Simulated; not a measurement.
# ScSi2: a listed cell, distorted in several ways

Aim: see how energy, forces, stress and gap of ScSi2 answer to further strains and shifts, swapped elements, distortions that keep the symmetry. Nothing is relaxed unless a step says so.

Computed with an electronic-structure code (DFT PBE, scalar-relativistic, plane waves, PAW, unless a step's input says otherwise).

1 further run of the same task is left out (set aside as unsound or not needed).

### Step 1. The starting structure

The structure is hexagonal, space group P6/mmm (No. 191). Conventional cell: a = 3.660 Å, b = 3.660 Å, c = 3.870 Å, α = 90.00°, β = 90.00°, γ = 120.00°. Around Sc (site symmetry 6/mmm) lie 12 Si at 2.87 Å. Si (site symmetry -6m2) is surrounded by 3 Si at 2.11 Å and 6 Sc at 2.87 Å.

As a file:

```xyz
3
Lattice="3.6600 0.0000 0.0000 -1.8300 3.1697 0.0000 0.0000 0.0000 3.8700" Properties=species:S:1:pos:R:3 pbc="T T T"
Sc    0.0000    0.0000    0.0000
Si    0.0000    2.1131    1.9350
Si    1.8300    1.0566    1.9350
```

The structure comes from the Crystallography Open Database.

### Step 2. Substitution of an element, cell strained: Si → C, first probe

Against the listed cell: C takes all sites of Si, and lengths are scaled by 0.893 as a first guess of the size; strain xx, yy, zz, yz, xz, xy = -3.3, -3.3, -3.3, +0.0, +0.0, +0.0 %.

input.yaml

```yaml
crystal:
  lattice:
    - [3.1589056728, 0.0, 0.0]
    - [-1.5794528364, 2.7356925608, 0.0]
    - [0.0, 0.0, 3.3401555357]
  atoms:
    - { symbol: Sc, position: [0.0, 0.0, 0.0] }
    - { symbol: C, position: [0.3333333333, 0.6666666667, 0.5] }
    - { symbol: C, position: [0.6666666667, 0.3333333333, 0.5] }
basis:
  ecutwfc: 420
kpoints:
  mp_grid: { grid: [6, 6, 6] }
hamiltonian:
  xc: pbe
scf:
  occupations: { method: gaussian, width: 0.1 }
output:
  forces: true
  stress: true
  eigenvalues: true
```

Log, shortened:

```text
Warning: RAYON_NUM_THREADS=1 ignored (pool sized by the plan → 1); use --threads N
[...]
Pseudopotentials: kind: paw
Pseudopotential: Sc, paw, valence charge 11, recommended cutoff 420 eV (normal), Sc.paw
Pseudopotential: C, paw, valence charge 4, recommended cutoff 420 eV (normal), C.paw
Functional definition: PBE
[...]
Crystal: 3 atoms, lattice volume = 28.865 Å³
Basis set: ecut = 420 eV, 563 PW (Γ), exchange–correlation on 48×48×48 points (8 copies of the dense FFT grid, shifted against one another)
Bands: 14, of which v1, the nominal top of the filled ones, is band 10 counted from 1 (9 counted from 0)
Symmetry: 24 space group operations
Space group: P6/mmm (ITA 191), of the structure as read, at distance tolerance 3.1e-5 Å
k-points: 28 of 216
[...]
SCF iter   1: F=—  HF=-2635.793744 eV  |F-HF|=—  |Δ(HF+E_count)|=         —  Δρ=1.09e-2  dr2=5.35e-2  ethr=1.77e-3  ⟨swp⟩=4.3  Hψ=1739  notcnv=0
[...]
SCF iter   6: F=-2635.782495 eV  HF=-2635.782495 eV  |F-HF|=7.13e-10  |Δ(HF+E_count)|=   2.75e-8  Δρ=2.81e-6  dr2=1.99e-9  ethr=5.26e-10  ⟨swp⟩=4.8  Hψ=1194  notcnv=0
[...]
SCF converged after 6 iterations
Free energy (F): -2635.782495 eV
[...]
E sigma→0 (E₀):  -2635.777614 eV
Entropy (-TS):   -0.009761 eV (-3.254 meV/atom)
Fermi energy:    14.365441 eV
[...]
--- Forces (eV/Å), atoms counted from 1 ---
  atom   1  Sc     0.00000000     0.00000000     0.00000000
  atom   2  C      0.00000000     0.00000000     0.00000000
  atom   3  C      0.00000000    -0.00000000     0.00000000
[...]
--- Stress (GPa, compression-positive) ---
      -21.088150       0.000000       0.000000
        0.000000     -21.088150       0.000000
        0.000000       0.000000      -0.973912
  P = ⅓ Tr σ = -14.3834 GPa (-143.834 kbar)
--- Band table (eV; the first three rows and the last of 28) ---
  k-point 0: bands = ["-35.0421", "-13.7246", "-13.4844", "-13.4844", "-2.5255", "9.2612", "9.2612", "9.7842", "12.3420", "12.8512", "16.5973", "16.5973", "17.3865", "17.3865"]
[...]
```

Run time: 0.98 s. Hardware: 1 thread of an x86-64 CPU, shared host; peak memory 0.34 GiB.

### Step 3. One element swapped, cell strained: Si → C

Edit input.yaml of step 2 so:

```diff
@@ -12,3 +12,3 @@
 kpoints:
-  mp_grid: { grid: [6, 6, 6] }
+  mp_grid: { grid: [15, 15, 12] }
 hamiltonian:
```

Log, shortened:

```text
Warning: RAYON_NUM_THREADS=1 ignored (pool sized by the plan → 1); use --threads N
[...]
[... 4 set-up lines as earlier in the session ...]
[...]
Crystal: 3 atoms, lattice volume = 28.865 Å³
Basis set: ecut = 420 eV, 563 PW (Γ), exchange–correlation on 48×48×48 points (8 copies of the dense FFT grid, shifted against one another)
Bands: 14, of which v1, the nominal top of the filled ones, is band 10 counted from 1 (9 counted from 0)
[... 2 set-up lines as earlier in the session ...]
k-points: 189 of 2700
[...]
SCF iter   1: F=—  HF=-2635.769032 eV  |F-HF|=—  |Δ(HF+E_count)|=         —  Δρ=8.30e-3  dr2=2.66e-2  ethr=1.77e-3  ⟨swp⟩=4.3  Hψ=11683  notcnv=0
[...]
SCF converged after 6 iterations
Free energy (F): -2635.763934 eV
[...]
E sigma→0 (E₀):  -2635.760050 eV
Entropy (-TS):   -0.007769 eV (-2.590 meV/atom)
Fermi energy:    14.289919 eV
[...]
--- Forces (eV/Å), atoms counted from 1 ---
  atom   1  Sc    -0.00000000     0.00000000     0.00000000
  atom   2  C     -0.00000000     0.00000000     0.00000000
  atom   3  C     -0.00000000    -0.00000000     0.00000000
[...]
--- Stress (GPa, compression-positive) ---
      -18.308127       0.000000       0.000000
        0.000000     -18.308127       0.000000
        0.000000       0.000000      -1.491793
  P = ⅓ Tr σ = -12.7027 GPa (-127.027 kbar)
--- Band table (eV; the first three rows and the last of 189) ---
  k-point 0: bands = ["-35.0939", "-13.7666", "-13.5375", "-13.5375", "-2.4871", "9.3026", "9.3026", "9.8131", "12.3859", "12.8289", "16.6406", "16.6406", "17.3487", "17.3487"]
[...]
```

Wall time 4.9 s (1 thread of an x86-64 CPU, shared host); peak memory 0.41 GiB.

### Step 4. A change within the space group

The change: strain xx, yy, zz, yz, xz, xy = +6.4, +6.4, -2.6, +0.0, +0.0, +0.0 %.

input.yaml

```yaml
crystal:
  lattice:
    - [3.8933968284, 0.0, 0.0]
    - [-1.9466984142, 3.3717805604, 0.0]
    - [0.0, 0.0, 3.7684899]
  atoms:
    - { symbol: Sc, position: [0.0, 0.0, 0.0] }
    - { symbol: Si, position: [0.3333333333, 0.6666666667, 0.5] }
    - { symbol: Si, position: [0.6666666667, 0.3333333333, 0.5] }
basis:
  ecutwfc: 420
kpoints:
  mp_grid: { grid: [15, 15, 12] }
hamiltonian:
  xc: pbe
scf:
  occupations: { method: gaussian, width: 0.1 }
output:
  forces: true
  stress: true
  eigenvalues: true
```

Log, shortened:

```text
Warning: RAYON_NUM_THREADS=1 ignored (pool sized by the plan → 1); use --threads N
[...]
[... 2 set-up lines as earlier in the session ...]
Pseudopotential: Si, paw, valence charge 4, recommended cutoff 420 eV (normal), Si.paw
[... 1 set-up line as earlier in the session ...]
[...]
Crystal: 3 atoms, lattice volume = 49.472 Å³
Basis set: ecut = 420 eV, 937 PW (Γ), exchange–correlation on 54×54×54 points (8 copies of the dense FFT grid, shifted against one another)
Bands: 14, of which v1, the nominal top of the filled ones, is band 10 counted from 1 (9 counted from 0)
[... 1 set-up line as earlier in the session ...]
Space group: P6/mmm (ITA 191), of the structure as read, at distance tolerance 3.7e-5 Å
k-points: 189 of 2700
[...]
SCF iter   1: F=—  HF=-3408.464105 eV  |F-HF|=—  |Δ(HF+E_count)|=         —  Δρ=2.84e-3  dr2=6.29e-3  ethr=1.77e-3  ⟨swp⟩=4.9  Hψ=14883  notcnv=0
[...]
SCF converged after 6 iterations
Free energy (F): -3408.462593 eV
[...]
E sigma→0 (E₀):  -3408.457920 eV
Entropy (-TS):   -0.009345 eV (-3.115 meV/atom)
Fermi energy:    11.292651 eV
[...]
--- Forces (eV/Å), atoms counted from 1 ---
  atom   1  Sc    -0.00000000    -0.00000000     0.00000000
  atom   2  Si     0.00000000    -0.00000000     0.00000000
  atom   3  Si     0.00000000     0.00000000     0.00000000
[...]
--- Stress (GPa, compression-positive) ---
        8.126979       0.000000      -0.000000
        0.000000       8.126979      -0.000000
       -0.000000      -0.000000      -1.290011
  P = ⅓ Tr σ = 4.9880 GPa (49.880 kbar)
--- Band table (eV; the first three rows and the last of 189) ---
  k-point 0: bands = ["-38.4759", "-17.1227", "-17.1227", "-17.1038", "-1.6810", "7.7522", "7.7522", "8.7665", "9.8226", "10.9293", "12.1234", "12.1234", "12.8849", "12.8849"]
[...]
```

Wall time 8.3 s (1 thread of an x86-64 CPU, shared host); peak memory 0.47 GiB.

### Step 5. A change within a subgroup

The change: strain xx, yy, zz, yz, xz, xy = -4.1, -5.2, +4.4, +2.5, -1.4, +1.0 %; atoms moved by 0.10 Å root mean square, at most 0.14 Å.

input.yaml

```yaml
crystal:
  lattice:
    - [3.511183163, 0.0361607873, -0.0528869814]
    - [-1.7242754211, 2.9865276952, 0.1057798768]
    - [-0.0559215, 0.0968661, 4.0388868]
  atoms:
    - { symbol: Sc, position: [-0.0437799949, -0.0218899975, 0.0] }
    - { symbol: Si, position: [0.3626740118, 0.6813370059, 0.5] }
    - { symbol: Si, position: [0.6811059832, 0.3405529915, 0.5] }
basis:
  ecutwfc: 420
kpoints:
  mp_grid: { grid: [12, 12, 10] }
hamiltonian:
  xc: pbe
scf:
  occupations: { method: gaussian, width: 0.1 }
output:
  forces: true
  stress: true
  eigenvalues: true
```

Log, shortened:

```text
Warning: the atoms were moved onto the symmetric positions of the space group found under crystal.symmetry.tolerance 1.0e-5 (fractional; no operation is sought that the atoms, as they stand in a round, miss by more than twice it, and no atom is moved by as much as it), and the run uses [...]
Warning: RAYON_NUM_THREADS=1 ignored (pool sized by the plan → 1); use --threads N
[...]
[... 4 set-up lines as earlier in the session ...]
[...]
Crystal: 3 atoms, lattice volume = 42.568 Å³
Basis set: ecut = 420 eV, 825 PW (Γ), exchange–correlation on 48×48×60 points (8 copies of the dense FFT grid, shifted against one another)
Bands: 14, of which v1, the nominal top of the filled ones, is band 10 counted from 1 (9 counted from 0)
Symmetry: 2 space group operations
Space group: C2 (ITA 5), of the structure as read, at distance tolerance 3.5e-5 Å
k-points: 398 of 1440 (time reversal used)
[...]
SCF iter   1: F=—  HF=-3406.132073 eV  |F-HF|=—  |Δ(HF+E_count)|=         —  Δρ=3.78e-3  dr2=8.26e-3  ethr=1.77e-3  ⟨swp⟩=5.0  Hψ=32728  notcnv=0
[...]
SCF iter   7: F=-3406.130446 eV  HF=-3406.130446 eV  |F-HF|=3.30e-8  |Δ(HF+E_count)|=   2.10e-7  Δρ=5.84e-6  dr2=3.93e-8  ethr=5.26e-10  ⟨swp⟩=3.7  Hψ=20625  notcnv=0
[...]
SCF converged after 7 iterations
Free energy (F): -3406.130446 eV
[...]
E sigma→0 (E₀):  -3406.126184 eV
Entropy (-TS):   -0.008525 eV (-2.842 meV/atom)
Fermi energy:    13.399007 eV
[...]
--- Forces (eV/Å), atoms counted from 1 ---
  atom   1  Sc     0.82651767     0.47719023     0.00000002
  atom   2  Si    -2.56001679    -1.47802646    -0.00000008
  atom   3  Si     1.73349451     1.00083357     0.00000005
[...]
--- Stress (GPa, compression-positive) ---
       65.838716      -8.218319       1.175242
       -8.218319      75.328412      -2.035576
        1.175242      -2.035576       2.470700
  P = ⅓ Tr σ = 47.8793 GPa (478.793 kbar)
--- Band table (eV; the first three rows and the last of 398) ---
  k-point 0: bands = ["-36.0906", "-14.8522", "-14.7013", "-14.6759", "-1.0743", "8.9348", "10.2121", "10.3627", "10.8571", "14.2080", "14.9599", "15.0787", "15.1371", "15.2645"]
[...]
```

It took 21 s on 1 thread, shared host; peak memory 0.59 GiB.

### Step 6. A distortion that keeps the symmetry

Against the listed cell: strain xx, yy, zz, yz, xz, xy = +3.8, +3.8, +2.3, +0.0, +0.0, +0.0 %.

input.yaml

```yaml
crystal:
  lattice:
    - [3.800652461, 0.0, 0.0]
    - [-1.9003262305, 3.2914615822, 0.0]
    - [0.0, 0.0, 3.9606741]
  atoms:
    - { symbol: Sc, position: [0.0, 0.0, 0.0] }
    - { symbol: Si, position: [0.3333333333, 0.6666666667, 0.5] }
    - { symbol: Si, position: [0.6666666667, 0.3333333333, 0.5] }
basis:
  ecutwfc: 420
kpoints:
  mp_grid: { grid: [15, 15, 12] }
hamiltonian:
  xc: pbe
scf:
  occupations: { method: gaussian, width: 0.1 }
output:
  forces: true
  stress: true
  eigenvalues: true
```

Log, shortened:

```text
Warning: RAYON_NUM_THREADS=1 ignored (pool sized by the plan → 1); use --threads N
[...]
[... 4 set-up lines as earlier in the session ...]
[...]
Crystal: 3 atoms, lattice volume = 49.547 Å³
Basis set: ecut = 420 eV, 961 PW (Γ), exchange–correlation on 54×54×54 points (8 copies of the dense FFT grid, shifted against one another)
Bands: 14, of which v1, the nominal top of the filled ones, is band 10 counted from 1 (9 counted from 0)
[... 2 set-up lines as earlier in the session ...]
k-points: 189 of 2700
[...]
SCF iter   1: F=—  HF=-3408.236667 eV  |F-HF|=—  |Δ(HF+E_count)|=         —  Δρ=2.13e-3  dr2=3.52e-3  ethr=1.77e-3  ⟨swp⟩=5.0  Hψ=15013  notcnv=0
[...]
SCF iter   6: F=-3408.235833 eV  HF=-3408.235833 eV  |F-HF|=2.06e-8  |Δ(HF+E_count)|=   8.79e-9  Δρ=5.17e-6  dr2=2.56e-8  ethr=5.26e-10  ⟨swp⟩=5.6  Hψ=11313  notcnv=0
[...]
SCF converged after 6 iterations
Free energy (F): -3408.235833 eV
[...]
E sigma→0 (E₀):  -3408.231961 eV
Entropy (-TS):   -0.007743 eV (-2.581 meV/atom)
Fermi energy:    11.309165 eV
[...]
--- Forces (eV/Å), atoms counted from 1 ---
  atom   1  Sc     0.00000000     0.00000000     0.00000000
  atom   2  Si     0.00000000     0.00000000     0.00000000
  atom   3  Si     0.00000000    -0.00000000     0.00000000
[...]
--- Stress (GPa, compression-positive) ---
       15.201725       0.000000       0.000000
        0.000000      15.201725       0.000000
        0.000000       0.000000      -5.954404
  P = ⅓ Tr σ = 8.1497 GPa (81.497 kbar)
--- Band table (eV; the first three rows and the last of 189) ---
  k-point 0: bands = ["-38.5561", "-17.2034", "-17.1831", "-17.1831", "-1.8863", "7.9738", "7.9738", "8.0148", "9.5674", "11.7083", "12.3337", "12.3337", "12.8127", "12.8127"]
[...]
```

Run time: 6.4 s. Hardware: 1 thread of an x86-64 CPU, shared host; peak memory 0.46 GiB.

### Step 7. All points side by side

| step | case | energy (meV/atom) | pressure (GPa) | largest force (eV/Å) | gap on the mesh (eV) |
| --- | --- | --- | --- | --- | --- |
| 3 | one element swapped, cell strained: Si → C | n/a | -12.7 | 0.00 | 0.00 |
| 4 | a change within the space group | +0.0 | 5.0 | 0.00 | 0.00 |
| 5 | a change within a subgroup | +777.2* | 47.9 | 2.96 | 0.00 |
| 6 | a distortion that keeps the symmetry | +75.3 | 8.1 | 0.00 | 0.00 |

Energies are counted from step 4, with the smearing taken to zero; a star marks another k mesh, which can shift energies by itself, so starred rows don't rank against the others. Other atoms or functionals have another zero of energy (n/a). A gap of 0.00 means none on the mesh at this level.

What this shows: Among the distorted cells of the listed formula and level the largest force, 2.96 eV/Å, acts on Si2 in step 5. The distorted cells of the listed formula and level show no gap on the mesh.
